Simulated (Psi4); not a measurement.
# ZrCl4 (zirconium tetrachloride): BHLYP/def2-SVP (core potential)

Aim: the energy change on altering one bond length of ZrCl4 (zirconium tetrachloride) at BHLYP/def2-SVP (core potential), from 2 runs. Input form: a Python script.

Program for the calculation: Psi4 1.11.

12 further runs of the same task are left out: 11 that didn't finish, 1 set aside as unsound or not needed.

**1. The structure to begin with**

ZrCl4 has 5 atoms, charge 0, and is taken as a singlet. As SMILES, `Cl[Zr](Cl)(Cl)Cl`. The coordinates come from a PBE0-D4/def2-TZVP relaxation.

Bond lengths: Cl1–Zr2 2.316 Å, Zr2–Cl3 2.316 Å, Zr2–Cl4 2.316 Å, Zr2–Cl5 2.316 Å. Angles: Cl1–Zr2–Cl3 109.5°, Cl1–Zr2–Cl4 109.5°, Cl1–Zr2–Cl5 109.5°, Cl3–Zr2–Cl4 109.5°, Cl3–Zr2–Cl5 109.5°, Cl4–Zr2–Cl5 109.5°.

**2. Energy and forces at BHLYP/def2-SVP (core potential)**

File cl4zr.xyz:

```xyz
5
Cl4Zr
Cl    -0.109970    -0.230800     2.301810
Zr     0.000020     0.000000    -0.000020
Cl     1.545400    -1.499220    -0.853260
Cl    -2.081750    -0.430080    -0.919260
Cl     0.646280     2.160110    -0.529270
```

File calc.py:

```python
import psi4

psi4.set_memory('2200 MB')
psi4.set_num_threads(1)
psi4.core.set_output_file('output.dat', False)

with open('cl4zr.xyz') as f:
    atoms = ''.join(f.readlines()[2:])
mol = psi4.geometry('0 1\n' + atoms + 'symmetry c1')

psi4.set_options(dict(puream=True, e_convergence=1e-09, d_convergence=1e-08, scf_type='pk', dft_radial_points=99, dft_spherical_points=590))

E, wfn = psi4.gradient('bhhlyp/def2-SVP', return_wfn=True)
psi4.oeprop(wfn, 'DIPOLE', 'LOWDIN_CHARGES', 'MAYER_INDICES')
print('gradient / Eh bohr^-1')
print(E.np.round(6))
print(f'energy = {wfn.energy():.10f} Eh')
```

Run with:

```console
$ python calc.py
```

output.dat:

```text
[...]
    !!!  WARNING: ECP capability is in beta. Please check occupations closely.  !!!
[...]
  Running in c1 symmetry.
[...]
  Nuclear repulsion =  429.068127939897408
[...]
  Multiplicity = 1
[...]
  Nalpha       = 40
  Nbeta        = 40
[...]
    Number of basis functions: 103
[...]
   @RKS iter   1: -1887.37546701964970   -5.97477e-01   4.58640e-03 DIIS/ADIIS
[...]
   @RKS iter  11: -1887.51167899291249   -1.79625e-11   7.66263e-09 DIIS
[...]
    Orbital Energies [Eh]
    ---------------------
    Doubly Occupied:
       1A   -102.786427     2A   -102.786384     3A   -102.786382
       4A   -102.786381     5A     -9.901869     6A     -9.901853
       7A     -9.901851     8A     -9.901850     9A     -7.555892
      10A     -7.555874    11A     -7.555871    12A     -7.555870
      13A     -7.553836    14A     -7.553836    15A     -7.553822
      16A     -7.553821    17A     -7.553821    18A     -7.553809
      19A     -7.553808    20A     -7.553807    21A     -2.397611
      22A     -1.472888    23A     -1.472887    24A     -1.472887
      25A     -0.943782    26A     -0.931632    27A     -0.931631
      28A     -0.931629    29A     -0.467403    30A     -0.461082
      31A     -0.461080    32A     -0.461079    33A     -0.443645
      34A     -0.443644    35A     -0.423015    36A     -0.423014
[...]
  @RKS Final Energy: -1887.51167899291249
   => Energetics <=
    Nuclear Repulsion Energy =            429.0681279398974084
    One-Electron Energy =               -3475.2186007940717900
    Two-Electron Energy =                1219.7253241773098580
    DFT Exchange-Correlation Energy =     -61.0865303160477708
    Empirical Dispersion Energy =           0.0000000000000000
    VV10 Nonlocal Energy =                  0.0000000000000000
    Total Energy =                      -1887.5116789929124934
[...]
  -Total Gradient:
     Atom            X                  Y                   Z
    ------   -----------------  -----------------  -----------------
       1        0.000227982213     0.000440480465    -0.004694274409
       2       -0.000003264407    -0.000000955406     0.000000983955
       3       -0.003151292306     0.003047477432     0.001738433283
       4        0.004263540151     0.000892924083     0.001868414067
       5       -0.001297823882    -0.004404439762     0.001105867075
[...]
 Multipole Moments:
 ------------------------------------------------------------------------------------
     Multipole            Electronic (a.u.)      Nuclear  (a.u.)        Total (a.u.)
 ------------------------------------------------------------------------------------
 L = 1.  Multiply by 2.5417464519 to convert [e a0] to [Debye]
 Dipole X            :          0.0011229           -0.0010942            0.0000287
 Dipole Y            :         -0.0000870            0.0000912            0.0000042
 Dipole Z            :         -0.0009219            0.0009118           -0.0000101
 Magnitude           :                                                    0.0000307
[...]
```

On the terminal:

```text
gradient / Eh bohr^-1
[[ 2.280e-04  4.400e-04 -4.694e-03]
 [-3.000e-06 -1.000e-06  1.000e-06]
 [-3.151e-03  3.047e-03  1.738e-03]
 [ 4.264e-03  8.930e-04  1.868e-03]
 [-1.298e-03 -4.404e-03  1.106e-03]]
energy = -1887.5116789929 Eh
```

Wall time 23 s (1 thread of Intel Xeon Platinum 8259CL at 2.50GHz (Skylake/Cascade Lake), shared host); peak memory 0.97 GiB.

**3. The distorted shape: the energy at BHLYP/def2-SVP (core potential)**

File job.py:

```python
import psi4

psi4.set_memory(2200000000)
psi4.set_num_threads(1)
psi4.core.set_output_file('run.log', False)

mol = psi4.geometry("""
Cl
Zr 1 2.315985
Cl 2 2.316005 1 109.47151
Cl 2 2.6634 1 109.4687 3 119.99965
Cl 2 2.315995 1 109.47057 3 -120.00302
symmetry c1
no_reorient
no_com
""")

psi4.set_options({
    'basis': 'def2-SVP',
    'reference': 'rks',
    'puream': True,
    'e_convergence': 1e-09,
    'd_convergence': 1e-08,
    'scf_type': 'pk',
    'dft_radial_points': 99,
    'dft_spherical_points': 590,
})

E, wfn = psi4.energy("bhhlyp", return_wfn=True)
psi4.oeprop(wfn, "DIPOLE", "QUADRUPOLE", "WIBERG_LOWDIN_INDICES", title="BHHLYP")
print(f'total energy {E:.8f} hartree = {E * 27.211386:.5f} eV')
```

Run with:

```console
$ python job.py
```

run.log:

```text
[...]
    !!!  WARNING: ECP capability is in beta. Please check occupations closely.  !!!
[...]
  Running in c1 symmetry.
[...]
  Nuclear repulsion =  414.386551349843160
[...]
  Multiplicity = 1
[...]
  Nalpha       = 40
  Nbeta        = 40
[...]
    Number of basis functions: 103
[...]
   @RKS iter   1: -1887.32755761118597   -7.40464e-01   4.90417e-03 DIIS/ADIIS
[...]
   @RKS iter  12: -1887.48987481732320    4.54747e-13   7.56148e-09 DIIS
[...]
    Orbital Energies [Eh]
    ---------------------
    Doubly Occupied:
       1A   -102.800980     2A   -102.800948     3A   -102.800947
       4A   -102.751730     5A     -9.916231     6A     -9.916218
       7A     -9.916217     8A     -9.862327     9A     -7.570259
      10A     -7.570245    11A     -7.570244    12A     -7.568222
      13A     -7.568219    14A     -7.568217    15A     -7.568107
      16A     -7.568105    17A     -7.568089    18A     -7.517257
      19A     -7.514432    20A     -7.514432    21A     -2.421084
      22A     -1.495461    23A     -1.495460    24A     -1.487657
      25A     -0.953980    26A     -0.944817    27A     -0.944816
      28A     -0.885380    29A     -0.479029    30A     -0.473623
      31A     -0.473621    32A     -0.449923    33A     -0.449922
      34A     -0.440805    35A     -0.424887    36A     -0.424887
[...]
  @RKS Final Energy: -1887.48987481732320
   => Energetics <=
    Nuclear Repulsion Energy =            414.3865513498431596
    One-Electron Energy =               -3445.7119990853029776
    Two-Electron Energy =                1204.8831144277269232
    DFT Exchange-Correlation Energy =     -61.0475415095902108
    Empirical Dispersion Energy =           0.0000000000000000
    VV10 Nonlocal Energy =                  0.0000000000000000
    Total Energy =                      -1887.4898748173231979
[...]
 Multipole Moments:
 ------------------------------------------------------------------------------------
     Multipole            Electronic (a.u.)      Nuclear  (a.u.)        Total (a.u.)
 ------------------------------------------------------------------------------------
 L = 1.  Multiply by 2.5417464519 to convert [e a0] to [Debye]
 Dipole X            :         -3.2306216            2.5873306           -0.6432910
 Dipole Y            :         -1.8656733            1.4942699           -0.3714034
 Dipole Z            :         -1.3174649            1.0549216           -0.2625433
 Magnitude           :                                                    0.7878406
 L = 2.  Multiply by 1.3450342976 to convert [e a0^2] to [Debye ang]
 Quadrupole XX       :       -562.3399454          503.2266201          -59.1133252
 Quadrupole XY       :        -41.5834395           39.8648622           -1.7185773
[...]
```

On the terminal:

```text
total energy -1887.48987482 hartree = -51361.21555 eV
```

It took 14 s on 1 thread of Intel Xeon Platinum 8259CL at 2.50GHz (Skylake/Cascade Lake), shared host; peak memory 0.96 GiB.

**4. Summary of results**

At BHLYP/def2-SVP (core potential):

```
                                                           quantity           value
                                          first shape: total energy  -1887.51168 Eh
                                         first shape: dipole moment          0.00 D
                                           first shape: HOMO energy       -10.90 eV
                                           first shape: LUMO energy        -1.61 eV
                                         first shape: HOMO–LUMO gap         9.30 eV
                              first shape: largest force on an atom      0.244 eV/Å
                                      distorted shape: total energy  -1887.48987 Eh
                                     distorted shape: dipole moment          2.00 D
                                       distorted shape: HOMO energy       -10.04 eV
                                       distorted shape: LUMO energy        -2.19 eV
                                     distorted shape: HOMO–LUMO gap         7.85 eV
energy change with the Zr2–Cl4 bond stretched from 2.316 to 2.663 Å        0.593 eV
```

What this shows: With the Zr2–Cl4 bond stretched from 2.316 to 2.663 Å the energy rises by 0.59 eV (13.7 kcal/mol). The first shape isn't relaxed at this level, so the change isn't measured from a minimum.
